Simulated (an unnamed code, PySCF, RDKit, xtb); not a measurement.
**CH4F2MoO3: which of the isomers drawn lies lowest?**

Which of a sample of isomers of CH4F2MoO3 is the most stable in the gas at 298.15 K, and what are its properties? The sample is small against all isomers, and the most stable one of this formula need not be in it. One structure proposed beforehand is put among the starts (marked given), to see whether the search confirms or beats it.

Plan: many cheap relaxations first (GFN2-xTB), then density-functional screening, relaxation at PBE0-D4/def2-SVP, vibrations (at GFN2-xTB) and a final energy. The numbers are computed, not measured.

1 further run of the same task is left out (it didn't finish).

## 1. Drawing up candidates

Isomers were drawn by moving bonds and hydrogen atoms under normal valences; this is a sample, not all of them. O–O, O–halogen and N–halogen bonds and N–N–N chains are not drawn. That gives 1 candidate.

```
label                        SMILES     spin
 c418  C[O][Mo](=[O])([OH])([F])[F]  singlet
```

Candidates are built by distance geometry, with a force field where one applies, in up to four conformers (letters a to d). 5 more come from a given structure, shaken or with two atoms exchanged.

## 2. Cheap relaxation of all starts

All 9 starts are relaxed the same way. One of them, c635 (given structure with two atoms exchanged), in full:

Contents of start.xyz:

```xyz
11
c635
C      0.223900    -1.792200    -0.071100
F     -0.885200     2.715300     1.259800
F      2.068000     1.362600     0.916900
Mo     0.554100     1.360500    -1.205800
O     -0.978100    -0.961400     0.072700
O     -2.103500     0.972500     0.282000
O     -0.152500     0.895000     0.906400
H      1.001700    -1.260400     0.516300
H      0.533600    -1.736700    -1.090100
H     -0.077100    -2.755600     0.304500
H     -0.119600     1.143400    -1.871100
```

Launch:

```
$ xtb start.xyz --gfn 2 --opt
```

Log, cut to the lines that bear on the results:

```text
* xtb version 6.7.1
[...]
          :  # basis functions                  38          :
[...]
          :  # electrons                        46          :
[...]
          :  Hamiltonian                  GFN2-xTB          :
[...]
          :  net charge                          0          :
          :  unpaired electrons                  0          :
[...]
   *** convergence criteria satisfied after 88 iterations ***
[...]
   *** GEOMETRY OPTIMIZATION CONVERGED AFTER 33 ITERATIONS ***
[...]
   *** convergence criteria satisfied after 3 iterations ***
[...]
         ::                     SUMMARY                     ::
         :::::::::::::::::::::::::::::::::::::::::::::::::::::
         :: total energy             -28.054882350927 Eh    ::
         :: gradient norm              0.000568809158 Eh/a0 ::
         :: HOMO-LUMO gap              2.956902614160 eV    ::
         ::.................................................::
         :: SCC energy               -28.154795343237 Eh    ::
         :: -> isotropic ES            0.131419478109 Eh    ::
         :: -> anisotropic ES         -0.010253960850 Eh    ::
         :: -> anisotropic XC         -0.003588643427 Eh    ::
         :: -> dispersion             -0.007564548951 Eh    ::
         :: repulsion energy           0.099912992310 Eh    ::
         :: add. restraining           0.000000000000 Eh    ::
         :: total charge              -0.000000000000 e     ::
         :::::::::::::::::::::::::::::::::::::::::::::::::::::
[...]
        23        2.0000           -0.4255319             -11.5793 (HOMO)
        24                         -0.3168677              -8.6224 (LUMO)
[...]
     #   Z          covCN         q      C6AA      α(0)
     1   6          3.658     0.043    20.138     6.441
     2   9          0.736    -0.313    12.473     4.171
     3   9          0.736    -0.336    12.746     4.216
     4  42          4.884     1.228   322.367    36.928
     5   8          1.656    -0.327    19.495     5.960
     6   8          1.766    -0.261    18.310     5.778
     7   8          1.765    -0.278    18.602     5.824
     8   1          0.923     0.094     1.845     2.124
     9   1          0.924     0.097     1.814     2.106
    10   1          0.924     0.097     1.812     2.105
    11   1          0.969    -0.043     3.909     3.090
[...]
     #   Z sym  total        # sym  WBO       # sym  WBO       # sym  WBO
 ---------------------------------------------------------------------------
     1   6      3.916 --     5      0.979    10      0.947     9      0.947
                             8      0.946
     2   9      1.208 --     4      1.047
     3   9      1.168 --     4      1.019
     4  42      6.578 --     5      1.319     2      1.047     6      1.045
                             7      1.025     3      1.019    11      0.938
     5   8      2.488 --     4      1.319     1      0.979
     6   8      2.228 --     7      1.047     4      1.045
     7   8      2.204 --     6      1.047     4      1.025
     8   1      0.991 --     1      0.946
     9   1      0.989 --     1      0.947
    10   1      0.988 --     1      0.947
    11   1      0.998 --     4      0.938
[...]
molecular dipole:
                 x           y           z       tot (Debye)
 q only:        0.715      -2.106      -0.736
   full:        1.128      -2.072       0.064       6.000
molecular quadrupole (traceless):
[...]
          | TOTAL ENERGY              -28.054882350927 Eh   |
          | GRADIENT NORM               0.000568809158 Eh/α |
          | HOMO-LUMO GAP               2.956902614160 eV   |
           -------------------------------------------------
[...]
```

## 3. The minima found

9 of the 9 relaxations converged; the search merged 3 into others by its test of bonds and energy. 6 distinct structures remain:

```
label    start                            SMILES after     spin  energy (kcal/mol)        note
 c530  altered        [O][MoH]([F])([F])[O][CH2][OH] ‡  singlet                0.0            
c418a    given            C[O][Mo](=[O])([OH])([F])[F]  singlet               14.6            
 c426  altered            C[O][Mo](=[O])([OH])([F])[F]  singlet               32.1            
 c635  altered       [CH3][O][MoH]1([F])([F])[O][O]1 ‡  singlet               40.0            
 c604  altered            C[O][Mo](=[O])([OH])([F])[F]  triplet              104.1            
 c396  altered  [FH].[F][Mo]12([H][C]1)[O][O]2.[OH2] ‡  singlet              219.0  fell apart
```

‡ marks the bonded skeleton alone, with all bonds drawn single: no Lewis structure was assigned that passes a check against the bond lengths.

GFN2-xTB has no spin polarisation, so it can't rank spin states and is rough for open shells.

## 4. Second filter: single points

A choice of the minima (the low ones first, few conformers of a pattern, up to a cap) and the lowest that fell apart get a single point at r2SCAN-D4/def2-SVP on the tight-binding geometry, and one at HF/STO-3G for comparison. Some singlets are also tried as triplets at the same geometry (label ending in t). The first, c418a:

Contents of input.yaml:

```yaml
crystal:
  periodic: [false, false, false]
  atoms:
    - {symbol: C, position_ang: [0.508692, -1.910765, -0.007099]}
    - {symbol: F, position_ang: [0.059196, 2.828419, 0.539626]}
    - {symbol: F, position_ang: [0.671390, 0.976415, 1.873287]}
    - {symbol: Mo, position_ang: [-0.298198, 1.069038, 0.334821]}
    - {symbol: O, position_ang: [0.165602, -0.567249, 0.039395]}
    - {symbol: O, position_ang: [-1.852933, 0.974803, 0.877396]}
    - {symbol: O, position_ang: [-0.413417, 1.434846, -1.392640]}
    - {symbol: H, position_ang: [1.265606, -2.118987, 0.761252]}
    - {symbol: H, position_ang: [0.918410, -2.159745, -0.994524]}
    - {symbol: H, position_ang: [-0.383030, -2.520142, 0.185122]}
    - {symbol: H, position_ang: [-0.576019, 1.936368, -2.196136]}
basis:
  gaussian:
    orbitals: def2-SVP
output: {orbitals: {seedname: orbitals}}
scf:
  lower_state_search: off
hamiltonian:
  xc: {name: r2SCAN}
  dispersion: d4
```

Launch:

```
$ dft run input.yaml --threads 2 --pin off --max-ram 6090MiB --events-out events.jsonl --progress --plain --runs-dir runs
```

Log, cut to the lines that bear on the results:

```text
Warning: RAYON_NUM_THREADS=2 ignored (pool sized by the plan → 2); use --threads N
Functional definition: r2SCAN
  name "r2SCAN"
[...]
1418 factors; their error is unknown
[...]
mean field -14523.01803964 eV, -533.7110689018 hartree, gradient 4.4e-6 eV, S^2 0.000000; 0 other end points of the search recorded, 0 dependent functions left out
reference -14523.01806571 eV, -533.7110698595 hartree; 33, 33 occupied and 102, 102 virtual orbitals, 1418 factors
Total energy: -14523.08228298 eV, -533.7134298007 hartree
Checks for a lower state left out: stability, starts, cluster_reference, orbital_swaps, neighbouring_geometries, increment
```

It took 3.9 s on 2 threads of Arm Neoverse V1, shared host; peak memory 0.17 GiB.

Relative energies in kcal/mol, each column from its lowest structure that stays in one piece:

```
 label                                  SMILES     spin  GFN2-xTB  HF/STO-3G  r2SCAN-D4/def2-SVP
 c418a            C[O][Mo](=[O])([OH])([F])[F]  singlet      14.6        0.0                 0.0
  c426            C[O][Mo](=[O])([OH])([F])[F]  singlet      32.1       22.4                12.6
  c530        [O][MoH]([F])([F])[O][CH2][OH] ‡  singlet       0.0       40.3                35.2
  c635       [CH3][O][MoH]1([F])([F])[O][O]1 ‡  singlet      40.0       61.1               104.7
c418at            C[O][Mo](=[O])([OH])([F])[F]  triplet         –          –               104.8
 c530t        [O][MoH]([F])([F])[O][CH2][OH] ‡  triplet         –          –               123.5
  c396  [FH].[F][Mo]12([H][C]1)[O][O]2.[OH2] ‡  singlet     219.0      287.7               240.4
```

‡ marks the bonded skeleton alone, with all bonds drawn single: no Lewis structure was assigned that passes a check against the bond lengths.

## 5. Relaxing the best candidates

3 candidates are relaxed at PBE0-D4/def2-SVP (chosen among the lowest in one piece). The first, c418a:

input.yaml, as its differences from that of step 4:

```diff
@@ -15,9 +15,5 @@
 basis:
-  gaussian:
-    orbitals: def2-SVP
-output: {orbitals: {seedname: orbitals}}
-scf:
-  lower_state_search: off
-hamiltonian:
-  xc: {name: r2SCAN}
-  dispersion: d4
+  gaussian: {orbitals: def2-SVP}
+hamiltonian: {xc: {name: PBE0}, dispersion: d4}
+scf: {lower_state_search: off}
+relax: {f_tol: 0.006}
```

Launch:

```
$ dft run input.yaml --threads 2 --pin off --max-ram 6090MiB --events-out events.jsonl --progress --plain --runs-dir runs
```

Log, cut to the lines that bear on the results:

```text
Warning: RAYON_NUM_THREADS=2 ignored (pool sized by the plan → 2); use --threads N
[...]
Functional definition: PBE0
  name "PBE0"
[...]
1457 factors; integrals over basis functions are off by at most 2.6e-4 eV
[...]
mean field -14513.90555181 eV, -533.3761911506 hartree, gradient 8.1e-7 eV, S^2 0.000000; 0 other end points of the search recorded, 0 dependent functions left out
[...]
reference -14513.90560731 eV, -533.3761931901 hartree; 33, 33 occupied and 102, 102 virtual orbitals, 1457 factors
relax step   1: F+E_penalty+E_count = -14514.12142945 eV  Δ(F+E_penalty+E_count) = +0.000e0 eV  max|allowed force component| = 4.097e0 eV/Å  Δτ_max = 0.0000 Å  (20 SCF iters, accepted)
[...]
relax step   8: F+E_penalty+E_count = -14514.73671002 eV  Δ(F+E_penalty+E_count) = -9.864e-3 eV  max|allowed force component| = 2.074e-1 eV/Å  Δτ_max = 0.0824 Å  (25 SCF iters, accepted)
[...]
Atom 2 at     0.543709     1.228879     2.079681 Å, force     0.000281    -0.000419     0.000262 eV/Å
Atom 3 at    -0.447814     1.022057     0.529386 Å, force     0.000561     0.000223    -0.001033 eV/Å
Atom 4 at    -0.254304    -0.793646     0.520309 Å, force     0.001757    -0.002343    -0.001754 eV/Å
Atom 5 at    -2.056722     1.217922     0.845976 Å, force     0.000704     0.000177    -0.000224 eV/Å
Atom 6 at    -0.151208     0.838169    -1.333821 Å, force    -0.000302     0.000603    -0.000383 eV/Å
Atom 7 at     1.438781    -1.949503     0.374499 Å, force    -0.000236     0.000284     0.000764 eV/Å
Atom 8 at     0.615131    -1.519812    -1.167549 Å, force    -0.000102     0.000003    -0.000162 eV/Å
Atom 9 at    -0.113990    -2.745091    -0.060972 Å, force    -0.000176     0.000338    -0.000011 eV/Å
Atom 10 at    -0.019673     1.669191    -1.810235 Å, force    -0.000073    -0.001516     0.001381 eV/Å
Dipole moment:     0.333076    -0.573567    -0.445246 e Å
Checks for a lower state left out: stability, starts, cluster_reference, orbital_swaps, neighbouring_geometries, increment
```

Wall time 2.6 min (2 threads of Arm Neoverse V1, shared host); peak memory 0.34 GiB.

Energy change by step (eV): 0.0000, -0.3993, -0.4292, -0.4742, -0.5237, -0.5651, -0.6054, -0.6153, -0.6198, -0.6230, -0.6265, -0.6287, -0.6312, -0.6328, -0.6344, -0.6352, -0.6359, -0.6366, -0.6372, -0.6384, -0.6400, -0.6428, -0.6456, -0.6510, -0.6550, -0.6480, -0.6623, -0.6627, -0.6627, -0.6627.

After the run. Bond lengths: F2–Mo4 1.868 Å, F3–Mo4 1.852 Å, C1–O5 1.393 Å, Mo4–O5 1.826 Å, Mo4–O6 1.651 Å, Mo4–O7 1.896 Å, C1–H8 1.102 Å, C1–H9 1.105 Å, C1–H10 1.100 Å, O7–H11 0.967 Å. Some angles: F2–Mo4–F3 85.4°, F2–Mo4–O5 155.2°, F2–Mo4–O6 100.8°, F2–Mo4–O7 81.6°, F3–Mo4–O5 93.4°, F3–Mo4–O6 110.4°, F3–Mo4–O7 138.6°, O5–Mo4–O6 102.8°, O5–Mo4–O7 83.2°, O6–Mo4–O7 110.6°.

## 6. The relaxed candidates

```
label     spin  r2SCAN-D4/def2-SVP (kcal/mol)  PBE0-D4/def2-SVP, relaxed (kcal/mol)     time
c418a  singlet                            0.0                                   0.0  2.6 min
 c426  singlet                           12.6                                  13.0     69 s
 c530  singlet                           35.2                                  30.5     90 s
```

c418a: Bond lengths: F2–Mo4 1.868 Å, F3–Mo4 1.852 Å, C1–O5 1.393 Å, Mo4–O5 1.826 Å, Mo4–O6 1.651 Å, Mo4–O7 1.896 Å, C1–H8 1.102 Å, C1–H9 1.105 Å, C1–H10 1.100 Å, O7–H11 0.967 Å. Some angles: F2–Mo4–F3 85.4°, F2–Mo4–O5 155.2°, F2–Mo4–O6 100.8°, F2–Mo4–O7 81.6°, F3–Mo4–O5 93.4°, F3–Mo4–O6 110.4°, F3–Mo4–O7 138.6°, O5–Mo4–O6 102.8°, O5–Mo4–O7 83.2°, O6–Mo4–O7 110.6°.

c426: Bond lengths: F2–Mo4 1.838 Å, F3–Mo4 1.922 Å, C1–O5 1.413 Å, Mo4–O5 1.821 Å, Mo4–O6 1.676 Å, Mo4–O7 1.859 Å, C1–H8 1.100 Å, C1–H9 1.100 Å, C1–H10 1.100 Å, O7–H11 0.968 Å. Some angles: F2–Mo4–F3 84.4°, F2–Mo4–O5 118.6°, F2–Mo4–O6 94.6°, F2–Mo4–O7 123.9°, F3–Mo4–O5 87.9°, F3–Mo4–O6 174.3°, F3–Mo4–O7 82.7°, O5–Mo4–O6 97.5°, O5–Mo4–O7 115.2°, O6–Mo4–O7 93.3°.

c530: Bond lengths: F2–Mo4 1.855 Å, F3–Mo4 1.851 Å, C1–O5 1.367 Å, C1–O6 1.404 Å, Mo4–O6 1.832 Å, Mo4–O7 1.651 Å, Mo4–H8 1.684 Å, C1–H9 1.102 Å, C1–H10 1.107 Å, O5–H11 0.965 Å. Some angles: F2–Mo4–F3 89.4°, F2–Mo4–O6 93.9°, F2–Mo4–O7 122.6°, F3–Mo4–O6 150.8°, F3–Mo4–O7 100.7°, O6–Mo4–O7 101.8°, O5–C1–O6 112.4°, C1–O6–Mo4 146.9°, F2–Mo4–H8 132.3°, F3–Mo4–H8 77.8°.

## 7. Are they minima? Harmonic frequencies

The lowest few go on as finalists. In this search the thermal terms come from GFN2-xTB at its own nearest minimum. The first, c418a:

Contents of start.xyz:

```xyz
11
c418a
C      0.460135    -1.808240    -0.112617
F      0.051253     2.783076     0.155842
F      0.543709     1.228879     2.079681
Mo    -0.447814     1.022057     0.529386
O     -0.254304    -0.793646     0.520309
O     -2.056722     1.217922     0.845976
O     -0.151208     0.838169    -1.333821
H      1.438781    -1.949503     0.374499
H      0.615131    -1.519812    -1.167549
H     -0.113990    -2.745091    -0.060972
H     -0.019673     1.669191    -1.810235
```

Launch:

```
$ xtb start.xyz --gfn 2 --ohess tight
```

Log, cut to the lines that bear on the results:

```text
* xtb version 6.7.1
[...]
          :  # basis functions                  38          :
[...]
          :  # electrons                        46          :
[...]
          :  Hamiltonian                  GFN2-xTB          :
[...]
          :  net charge                          0          :
          :  unpaired electrons                  0          :
[...]
   *** convergence criteria satisfied after 14 iterations ***
[...]
   *** GEOMETRY OPTIMIZATION CONVERGED AFTER 44 ITERATIONS ***
[...]
   *** convergence criteria satisfied after 3 iterations ***
[...]
         ::                     SUMMARY                     ::
         :::::::::::::::::::::::::::::::::::::::::::::::::::::
         :: total energy             -28.095412648044 Eh    ::
         :: gradient norm              0.000151059597 Eh/a0 ::
         :: HOMO-LUMO gap              5.013310855033 eV    ::
         ::.................................................::
         :: SCC energy               -28.222486416363 Eh    ::
         :: -> isotropic ES            0.170872025936 Eh    ::
         :: -> anisotropic ES          0.000502630972 Eh    ::
         :: -> anisotropic XC          0.002519731255 Eh    ::
         :: -> dispersion             -0.007348099062 Eh    ::
         :: repulsion energy           0.127073768320 Eh    ::
         :: add. restraining           0.000000000000 Eh    ::
         :: total charge               0.000000000000 e     ::
         :::::::::::::::::::::::::::::::::::::::::::::::::::::
[...]
        23        2.0000           -0.4535088             -12.3406 (HOMO)
        24                         -0.2692730              -7.3273 (LUMO)
[...]
molecular dipole:
                 x           y           z       tot (Debye)
 q only:        0.581      -1.527      -1.704
   full:        1.158      -1.333      -1.957       6.699
molecular quadrupole (traceless):
[...]
          | TOTAL ENERGY              -28.095412648044 Eh   |
          | TOTAL ENTHALPY            -28.025371831965 Eh   |
          | TOTAL FREE ENERGY         -28.072214473576 Eh   |
          | GRADIENT NORM               0.000151111761 Eh/α |
[...]
```

## 8. Zero-point energy and free-energy terms

As xtb prints them, at 298.15 K, with its own treatment of low modes:

```
label                            SMILES     spin  lowest mode (cm⁻¹)  zero-point (kcal/mol)  G − E (kcal/mol)
c418a      C[O][Mo](=[O])([OH])([F])[F]  singlet                  48                   37.0              14.6
 c426      C[O][Mo](=[O])([OH])([F])[F]  singlet                  77                   36.9              14.5
 c530  [O][MoH]([F])([F])[O][CH2][OH] ‡  singlet                  65                   37.0              15.3
```

‡ marks the bonded skeleton alone, with all bonds drawn single: no Lewis structure was assigned that passes a check against the bond lengths.

## 9. Energies at the top level

Each finalist gets a single point at CCSD(T)/def2-SVP + MP2/def2-TZVPP - MP2/def2-SVP.

c418a, CCSD(T)/def2-SVP:

Contents of input.yaml:

```yaml
crystal:
  periodic: [false, false, false]
  atoms:
    - symbol: C
      position_ang: [0.460135, -1.808240, -0.112617]
    - symbol: F
      position_ang: [0.051253, 2.783076, 0.155842]
    - symbol: F
      position_ang: [0.543709, 1.228879, 2.079681]
    - symbol: Mo
      position_ang: [-0.447814, 1.022057, 0.529386]
    - symbol: O
      position_ang: [-0.254304, -0.793646, 0.520309]
    - symbol: O
      position_ang: [-2.056722, 1.217922, 0.845976]
    - symbol: O
      position_ang: [-0.151208, 0.838169, -1.333821]
    - symbol: H
      position_ang: [1.438781, -1.949503, 0.374499]
    - symbol: H
      position_ang: [0.615131, -1.519812, -1.167549]
    - symbol: H
      position_ang: [-0.113990, -2.745091, -0.060972]
    - symbol: H
      position_ang: [-0.019673, 1.669191, -1.810235]
basis:
  gaussian:
    orbitals: def2-SVP
correlation:
  method: ccsd_t
  frozen_orbitals: {F: 1, O: 1, Mo: 0, H: 0, C: 1}
```

Launch:

```
$ dft run input.yaml --threads 2 --pin off --max-ram 6090MiB --events-out events.jsonl --progress --plain --runs-dir runs
```

Log, cut to the lines that bear on the results:

```text
Warning: RAYON_NUM_THREADS=2 ignored (pool sized by the plan → 2); use --threads N
Functional definition: HF
  name "HF"
[...]
1320 factors; integrals over basis functions are off by at most 1.4e-3 eV
[...]
mean field -14445.97714303 eV, -530.8798681712 hartree, gradient 2.5e-6 eV, S^2 0.000000; 0 other end points of the search recorded, 0 dependent functions left out
6 core orbitals not correlated: weight in the atoms' cores, before any rotation towards them, 1.000 or more for the frozen orbitals, at most 0.000 for the correlated occupied ones
reference -14445.97714303 eV, -530.8798681712 hartree; 27, 27 occupied and 102, 102 virtual orbitals, 1320 factors
second order -42.03199025 eV of doubles, -0.00000000 eV of singles
cycle   1  -37.98881758 eV  change     4.0e0 eV  update   3.4e-1
[...]
cycle  14  -40.59390443 eV  change    5.8e-5 eV  update   1.4e-5
perturbative correction -1.77535239 eV, -0.0652429968 hartree
Total energy: -14488.34639984 eV, -532.4369096401 hartree
```

Wall time 1.7 min (2 threads of Arm Neoverse V1, shared host); peak memory 1.3 GiB.

(Continued in part 2 of 2.)
